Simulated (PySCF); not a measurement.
# C₄N₄Ni−: ligand-field states, part 3 of 3

PySCF 2.14.0. Atoms count from 0. The steps go on from the part before.

## Step 8: Ligand-field states: state-averaged CASSCF (angle to the S4 axis at 80°) in water

Job settings and geometry (Å):

```
{"job": {"kind": "lf", "basis": {"metal": "x2c-TZVPall", "ligand": "x2c-SVPall"}, "nevpt": true, "solvent": "water", "reuse": true}, "charge": -1, "metal": "Ni", "open_shell": "d7"}
Ni     0.000000     0.000000     0.000000
C      1.281310     1.281310     0.319513
N      2.092575     2.092575     0.521813
C     -1.281310    -1.281310     0.319513
N     -2.092575    -2.092575     0.521813
C     -1.281310     1.281310    -0.319513
N     -2.092575     2.092575    -0.521813
C      1.281310    -1.281310    -0.319513
N      2.092575    -2.092575    -0.521813
```

With the program's defaults for keys left out, this is: state-averaged CASSCF of the metal d shell, SC-NEVPT2 on the averaged canonical orbitals, state-interaction spin-orbit coupling.

Log:

```text
basis functions 160, electrons 81, active (7e, 5o)
start from the orbitals of the previous structure
stage 1: DIIS on the effective Fock matrix, level shift 0.30
cycle   1  E = -1879.4975861454  dE = -1.879e+03  max|g| = 3.069e+00
cycle   2  E = -1886.8743074011  dE = -7.377e+00  max|g| = 8.977e-01
cycle   3  E = -1887.7784644544  dE = -9.042e-01  max|g| = 3.685e-01
cycle   4  E = -1887.2929055478  dE =  4.856e-01  max|g| = 5.466e-01
cycle   5  E = -1887.0555001406  dE =  2.374e-01  max|g| = 6.482e-01
cycle   6  E = -1887.1904775608  dE = -1.350e-01  max|g| = 5.277e-01
cycle   7  E = -1887.4438633196  dE = -2.534e-01  max|g| = 3.824e-01
cycle   8  E = -1887.8099837992  dE = -3.661e-01  max|g| = 2.240e-01
cycle   9  E = -1887.9965560407  dE = -1.866e-01  max|g| = 7.874e-02
cycle  10  E = -1888.0198367442  dE = -2.328e-02  max|g| = 1.771e-01
cycle  11  E = -1887.9975543211  dE =  2.228e-02  max|g| = 1.720e-01
cycle  12  E = -1888.0161609784  dE = -1.861e-02  max|g| = 1.963e-01
cycle  13  E = -1887.9981235497  dE =  1.804e-02  max|g| = 7.131e-02
cycle  14  E = -1887.9382255599  dE =  5.990e-02  max|g| = 1.666e-01
cycle  15  E = -1887.9064549445  dE =  3.177e-02  max|g| = 2.008e-01
stage 2: quasi-Newton rotations from the point of smallest gradient
cycle  17  E = -1888.0508701070  dE = -5.275e-02  max|g| = 5.382e-02
cycle  19  E = -1888.0576574022  dE = -6.787e-03  max|g| = 2.075e-02
cycle  20  E = -1888.0620233079  dE = -4.366e-03  max|g| = 2.118e-02
cycle  21  E = -1888.0632795152  dE = -1.256e-03  max|g| = 6.841e-03
cycle  22  E = -1888.0633796192  dE = -1.001e-04  max|g| = 5.357e-03
cycle  23  E = -1888.0634291595  dE = -4.954e-05  max|g| = 1.630e-03
cycle  24  E = -1888.0634445254  dE = -1.537e-05  max|g| = 5.137e-04
cycle  25  E = -1888.0634460953  dE = -1.570e-06  max|g| = 1.365e-04
cycle  26  E = -1888.0634461900  dE = -9.476e-08  max|g| = 2.665e-05
cycle  27  E = -1888.0634461944  dE = -4.329e-09  max|g| = 9.978e-06
converged average energy = -1888.0634461944

 mult deg   label        CASSCF/cm-1   NEVPT2/cm-1
   2   1   2A1                 0.0           0.0
   2   2   2E               3526.4        1032.9
   2   1   2B1             13724.2       15898.9
   4   1   4B1              9678.4       31321.4
   4   2   4E               9214.2       32895.4
   4   1   4A2              9906.1       35464.8
   4   2   4E              20792.3       43397.0
   2   1   2B1             31433.6       45451.8
   2   2   2E              26509.6       47319.3
   2   1   2A2             25416.0       48456.7
   2   1   2A2             30480.8       49847.9
   2   1   2A1             31414.9       51238.2
   2   2   2E              31036.4       52813.9
   2   1   2B2             31223.0       55013.2
   2   1   2B2             38083.5       57776.7
   2   2   2E              37729.3       58260.9
   2   2   2E              40954.7       59176.6
   2   1   2A2             37837.7       59408.7
   4   1   4B2             41222.0       76981.5
   4   2   4E              47196.6       82371.1
   2   1   2B2             58551.8       84404.7
   4   1   4A2             57936.8       91097.8
   2   1   2A1             62270.8       96400.1
   2   1   2B2             71403.8       97811.0
   2   2   2E              63566.1       98407.6
   2   1   2A2             65159.0       98623.7
   2   2   2E              65203.2      100490.4
   2   1   2A1             65069.5      100565.3
   2   1   2B1             65613.0      101776.1
   2   2   2E              72354.2      103058.4
   2   1   2B1             72832.8      104591.6
   2   1   2A2             77574.4      108287.6
   2   2   2E              77659.8      108777.7
   2   1   2B2             86108.4      111192.2
   2   1   2B1             96241.7      121900.6
   2   1   2A1            105579.7      129256.7
   2   2   2E             103540.8      129510.6

spin-orbit levels / cm-1
      0.00  x2  2A1 0.82 2E 0.18
   1040.79  x2  2E 1.00
   2174.24  x2  2E 0.82 2A1 0.18
  16300.24  x2  2B1 1.00
  31358.10  x2  4B1 0.84 4E 0.16
  31522.59  x2  4B1 0.90 4E 0.10
  33057.21  x2  4E 0.92 4A2 0.06
  33273.02  x2  4E 0.97
  33367.64  x2  4E 0.91 4B1 0.08
  33592.03  x2  4E 0.83 4B1 0.15
  35946.65  x2  4A2 0.95 4E 0.04
  36081.62  x2  4A2 0.92 4E 0.08
  43549.91  x2  4E 0.98
  43756.09  x2  4E 1.00
  43834.81  x2  4E 0.99
  43910.75  x2  4E 0.99
  45737.30  x2  2B1 0.94 2E 0.04
  47442.42  x2  2E 0.79 2A2 0.19
  47658.82  x2  2E 0.95 2B1 0.04
  49187.93  x2  2A2 0.80 2E 0.18
  50334.99  x2  2A2 0.97
  51737.72  x2  2A1 0.97
  53248.34  x2  2E 0.99
  53314.74  x2  2E 0.99
  55446.32  x2  2B2 0.99
  58123.98  x2  2B2 0.92 2E 0.04 2E 0.04
  58689.82  x2  2E 1.00
  58711.01  x2  2E 0.95 2B2 0.04
  59330.37  x2  2E 0.85 2A2 0.14
  59868.96  x2  2E 0.95 2B2 0.04
```

Run time: 11 s. Hardware: 1 thread of Arm Neoverse V2, shared host; peak memory 0.4 GiB.

Warnings kept with the result: strongly covalent, metal-shell active space is small for this complex.

Key values:

```
             quantity     value
spin-orbit constant ζ  634 cm⁻¹
```

Powder susceptibility:

```csv
T (K),χT (cm³ K/mol),μ(eff)
2,0.831,2.58
20,0.846,2.60
100,0.910,2.70
300,1.067,2.92
```

## Step 9: Ligand-field states: state-averaged CASSCF (angle to the S4 axis at 90°) in water

Job settings and geometry (Å):

```
{"job": {"kind": "lf", "basis": {"metal": "x2c-TZVPall", "ligand": "x2c-SVPall"}, "nevpt": true, "solvent": "water", "reuse": true}, "charge": -1, "metal": "Ni", "open_shell": "d7"}
Ni     0.000000     0.000000     0.000000
C      1.301076     1.301076     0.000000
N      2.124856     2.124856     0.000000
C     -1.301076    -1.301076     0.000000
N     -2.124856    -2.124856     0.000000
C     -1.301076     1.301076     0.000000
N     -2.124856     2.124856     0.000000
C      1.301076    -1.301076     0.000000
N      2.124856    -2.124856     0.000000
```

Method: state-averaged CASSCF of the metal d shell, SC-NEVPT2 on the averaged canonical orbitals, state-interaction spin-orbit coupling.

Log:

```text
basis functions 160, electrons 81, active (7e, 5o)
start from the orbitals of the previous structure
stage 1: DIIS on the effective Fock matrix, level shift 0.30
cycle   1  E = -1878.0819209632  dE = -1.878e+03  max|g| = 3.420e+00
cycle   2  E = -1886.5932283865  dE = -8.511e+00  max|g| = 9.347e-01
cycle   3  E = -1887.6486072993  dE = -1.055e+00  max|g| = 5.111e-01
cycle   4  E = -1887.3263322593  dE =  3.223e-01  max|g| = 4.960e-01
cycle   5  E = -1887.4413774709  dE = -1.150e-01  max|g| = 4.543e-01
cycle   6  E = -1887.5512135826  dE = -1.098e-01  max|g| = 3.532e-01
cycle   7  E = -1887.7882799318  dE = -2.371e-01  max|g| = 1.508e-01
cycle   8  E = -1887.8930846887  dE = -1.048e-01  max|g| = 3.060e-01
cycle   9  E = -1887.9135567695  dE = -2.047e-02  max|g| = 3.030e-01
cycle  10  E = -1887.9009985481  dE =  1.256e-02  max|g| = 3.227e-01
cycle  11  E = -1887.8952546915  dE =  5.744e-03  max|g| = 2.985e-01
cycle  12  E = -1887.9167924154  dE = -2.154e-02  max|g| = 1.557e-01
cycle  13  E = -1887.8879803813  dE =  2.881e-02  max|g| = 1.189e-01
cycle  14  E = -1887.8373857933  dE =  5.059e-02  max|g| = 1.769e-01
cycle  15  E = -1887.7898170312  dE =  4.757e-02  max|g| = 2.320e-01
stage 2: quasi-Newton rotations from the point of smallest gradient
cycle  17  E = -1887.9645085589  dE = -7.653e-02  max|g| = 2.073e-01
cycle  18  E = -1888.0222944610  dE = -5.779e-02  max|g| = 9.302e-02
cycle  20  E = -1888.0373723077  dE = -1.508e-02  max|g| = 9.997e-02
cycle  21  E = -1888.0400079810  dE = -2.636e-03  max|g| = 4.230e-02
cycle  22  E = -1888.0424819024  dE = -2.474e-03  max|g| = 4.535e-03
cycle  23  E = -1888.0425157579  dE = -3.386e-05  max|g| = 2.511e-03
cycle  24  E = -1888.0425265394  dE = -1.078e-05  max|g| = 7.379e-04
cycle  25  E = -1888.0425275745  dE = -1.035e-06  max|g| = 4.814e-04
cycle  26  E = -1888.0425279201  dE = -3.456e-07  max|g| = 2.124e-04
cycle  27  E = -1888.0425279991  dE = -7.896e-08  max|g| = 5.098e-05
cycle  28  E = -1888.0425280087  dE = -9.649e-09  max|g| = 1.122e-05
cycle  29  E = -1888.0425280095  dE = -7.983e-10  max|g| = 3.818e-06
converged average energy = -1888.0425280095

 mult deg   label        CASSCF/cm-1   NEVPT2/cm-1
   2   1   2A1g                0.0           0.0
   2   2   2Eg              3989.2        4925.9
   2   1   2B2g            14544.9       16146.7
   4   1   4A2g            13467.4       41244.0
   4   2   4Eg             13792.3       41658.8
   4   1   4B2g            15569.2       43303.1
   4   2   4Eg             25808.8       52274.8
   2   1   2A2g            28930.0       54423.8
   2   2   2Eg             30627.7       55792.5
   2   1   2B2g            36210.3       57295.0
   2   1   2A2g            35809.8       59696.5
   2   1   2B1g            34924.6       60959.9
   2   2   2Eg             36082.2       62049.8
   2   1   2A1g            37649.9       63656.8
   2   2   2Eg             42709.4       67219.7
   2   1   2A2g            42611.8       67562.0
   2   1   2B1g            43454.5       67807.0
   2   2   2Eg             45760.0       68101.7
   2   1   2B1g            66226.8       92776.3
   4   1   4B1g            52510.8       94409.9
   4   2   4Eg             56934.8       97314.8
   4   1   4A2g            70216.5      109591.4
   2   1   2A1g            72679.1      113053.7
   2   2   2Eg             73541.6      113782.6
   2   1   2A1g            75114.3      114807.5
   2   1   2B1g            81374.6      115586.9
   2   1   2B2g            74886.6      115692.0
   2   2   2Eg             75344.2      115813.1
   2   1   2A2g            77133.1      116890.7
   2   2   2Eg             83938.6      121001.0
   2   1   2B2g            84930.0      122585.6
   2   2   2Eg             89674.0      126860.9
   2   1   2A2g            90035.4      127218.5
   2   1   2B1g            97968.5      131092.2
   2   1   2B2g           109000.7      141493.0
   2   2   2Eg            114746.0      146361.0
   2   1   2A1g           119045.2      149653.9

spin-orbit levels / cm-1
      0.00  x2  2A1g 0.98
   4653.60  x2  2Eg 1.00
   5570.13  x2  2Eg 0.98
  16301.09  x2  2B2g 1.00
  40699.24  x2  4A2g 0.59 4Eg 0.40
  40933.10  x2  4A2g 0.59 4Eg 0.38 4B2g 0.03
  41609.53  x2  4Eg 0.80 4A2g 0.11 4B2g 0.09
  41681.30  x2  4Eg 0.95 4B2g 0.04
  42073.90  x2  4Eg 0.67 4A2g 0.30 4B2g 0.03
  42327.69  x2  4Eg 0.54 4A2g 0.40 4B2g 0.06
  43599.94  x2  4B2g 0.89 4Eg 0.10
  43776.72  x2  4B2g 0.84 4Eg 0.15
  52153.79  x2  4Eg 0.96
  52371.68  x2  4Eg 1.00
  52451.04  x2  4Eg 1.00
  52530.65  x2  4Eg 1.00
  54311.42  x2  2A2g 0.83 2Eg 0.14
  55656.98  x2  2Eg 0.93 2B2g 0.06
  56334.29  x2  2Eg 0.85 2A2g 0.14
  57474.17  x2  2B2g 0.92 2Eg 0.06
  59911.58  x2  2A2g 0.97
  61163.68  x2  2B1g 0.99
  62247.79  x2  2Eg 0.98
  62286.53  x2  2Eg 0.99
  63854.44  x2  2A1g 0.99
  67376.26  x2  2Eg 0.97
  67385.41  x2  2Eg 0.99
  67707.64  x2  2A2g 0.98
  67881.57  x2  2B1g 0.81 2Eg 0.17
  68105.74  x2  2Eg 0.97
```

Run time: 9.9 s. Hardware: 1 thread of Arm Neoverse V2, shared host; peak memory 0.37 GiB.

Warnings kept with the result: strongly covalent, metal-shell active space is small for this complex.

From this job:

```csv
quantity,value
spin-orbit constant ζ,646 cm⁻¹
```

Powder susceptibility:

| T (K) | χT (cm³ K/mol) | μ(eff) |
| --- | --- | --- |
| 2 | 0.569 | 2.13 |
| 20 | 0.573 | 2.14 |
| 100 | 0.590 | 2.17 |
| 300 | 0.632 | 2.25 |

## Step 10: The runs side by side

From the NEVPT2 states (cm⁻¹; the spread is that of the fitted one-electron ligand-field levels):

```
step                     setting  ground state    next state  orbital spread  Racah B    ζ  μ(eff), 300 K
   2                    as given           4A2  2T1 at 16536           13520     1113  611           4.05
   3  angle to the S4 axis at 45           4B1    2E at 4087           20051     1088  609           4.07
   4  angle to the S4 axis at 50           4B1   2E at 11970           16129     1113  610           4.05
   5  angle to the S4 axis at 60           4B1    2E at 9722           18414     1154  611           4.06
   6  angle to the S4 axis at 65            2E    4B1 at 673           28407     1099  613           2.29
   7  angle to the S4 axis at 72            2E   2A1 at 4968           38696     1094  620           2.35
   8  angle to the S4 axis at 80           2A1    2E at 1033           50030     1135  634           2.92
   9  angle to the S4 axis at 90          2A1g   2Eg at 4926           57378     1192  646           2.25
```

## Step 11: What came out

What follows sums up all 3 parts.

| quantity | value |
| --- | --- |
| spin-orbit constant ζ (step 2, state-averaged CASSCF in water) | 611 cm⁻¹ |
| ground multiplicity, μ(eff) at 300 K (step 2, 4 donors at 1.84 Å) | 4, 4.05 μB |
| ground multiplicity, μ(eff) at 300 K (step 3, 4 donors at 1.84 Å) | 4, 4.07 μB |
| ground multiplicity, μ(eff) at 300 K (step 4, 4 donors at 1.84 Å) | 4, 4.05 μB |
| ground multiplicity, μ(eff) at 300 K (step 5, 4 donors at 1.84 Å) | 4, 4.06 μB |
| ground multiplicity, μ(eff) at 300 K (step 6, 4 donors at 1.84 Å) | 2, 2.29 μB |
| ground multiplicity, μ(eff) at 300 K (step 7, 4 donors at 1.84 Å) | 2, 2.35 μB |
| ground multiplicity, μ(eff) at 300 K (step 8, 4 donors at 1.84 Å) | 2, 2.92 μB |
| ground multiplicity, μ(eff) at 300 K (step 9, 4 donors at 1.84 Å) | 2, 2.25 μB |

What this shows: In step 2, χT goes from 2.02 at 2 K to 2.05 cm³ K/mol at 300 K: nearly flat, so one level governs the whole range. In step 6 the ground spin is not settled: NEVPT2 puts multiplicity 2 lowest, 673 cm⁻¹ below multiplicity 4, and CASSCF favours 4. In step 7 the ground spin is not settled: NEVPT2 puts multiplicity 2 lowest, 15617 cm⁻¹ below multiplicity 4, and CASSCF favours 4. The spread of the ligand-field levels runs from 13520 cm⁻¹ (as given) to 57378 cm⁻¹ (angle to the S4 axis at 90); μ(eff) at 300 K: 2.25 to 4.07 μB; the ground multiplicity changes (4, 2). The bonding is strongly covalent, and an active space of the metal's shell alone is small for it, so these values are rough.
